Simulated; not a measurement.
# YGe2Pd2: the cost of one run

Program: an electronic-structure code. Level of theory: DFT PBEsol, scalar-relativistic, plane waves, PAW. These are calculated values, not measurements.

The COD entry's cell or inner coordinates are ideal or old and differ from later refinements, so a difference from it is no clean test against experiment.

2 further runs of the same task are left out: 2 set aside as unsound or not needed. Runs told in other sessions of the task aren't counted.

## (1) The structure to begin with

The structure is tetragonal, space group I4/mmm (No. 139). Conventional cell: a = 4.098 Å, b = 4.098 Å, c = 9.901 Å, α = 90.00°, β = 90.00°, γ = 90.00°. Y (site symmetry 4/mmm) has 8 Si at 3.12 Å and 8 Pd at 3.21 Å in its first shell of neighbours. Si (site symmetry 4mm) is surrounded by 1 Si at 2.32 Å and 4 Pd at 2.44 Å and 4 Y at 3.12 Å. Pd (site symmetry -4m2) is surrounded by 4 Si at 2.44 Å.

As a file:

```cif
data_structure
_symmetry_space_group_name_H-M 'P 1'
_symmetry_Int_Tables_number 1
_cell_length_a 5.7363
_cell_length_b 5.7363
_cell_length_c 5.7363
_cell_angle_alpha 138.142
_cell_angle_beta 138.142
_cell_angle_gamma 60.686
_cell_volume 83.14
loop_
_atom_site_label
_atom_site_type_symbol
_atom_site_fract_x
_atom_site_fract_y
_atom_site_fract_z
_atom_site_occupancy
Y1 Y 0.00000 0.00000 0.00000 1
Si1 Si 0.38299 0.38299 0.00000 1
Si2 Si 0.61701 0.61701 0.00000 1
Pd1 Pd 0.75000 0.25000 0.50000 1
Pd2 Pd 0.25000 0.75000 0.50000 1
```

It is the result of an earlier relaxation at this level (volume 16.63 Å³/atom; gap on the mesh: none (metal)).

## (2) Swap Si → Ge

YGe2Pd2 starts from the relaxed positions of YSi2Pd2, with all lengths scaled by 1.018, a guess from tabulated radii.

## (3) Probe: one point at the start (YGe2Pd2)

Contents of input.yaml:

```yaml
crystal:
  lattice:
    - [-2.085194756, 2.085194756, 5.0377708237]
    - [2.085194756, -2.085194756, 5.0377708237]
    - [2.085194756, 2.085194756, -5.0377708237]
  atoms:
    - { symbol: "Y", position: [0.0, 0.0, 0.0] }
    - { symbol: Ge, position: [0.3829911674, 0.3829911674, 0.0] }
    - { symbol: Ge, position: [0.6170088326, 0.6170088326, 0.0] }
    - { symbol: Pd, position: [0.75, 0.25, 0.5] }
    - { symbol: Pd, position: [0.25, 0.75, 0.5] }
basis:
  ecutwfc: 420
kpoints:
  mp_grid: { grid: [6, 6, 6] }
hamiltonian:
  xc: pbesol
scf:
  occupations: { method: gaussian, width: 0.1 }
output:
  forces: true
  stress: true
  eigenvalues: true
```

On the command line:

```bash
$ dft run input.yaml --threads 1 --pin off --max-ram 2560MiB --backend cpu --events-out ev --progress --plain --runs-dir out
```

What time and memory should one allow on 1 thread of Arm Neoverse V1, shared host?

About 7.8 s, with a peak of 0.43 GiB.
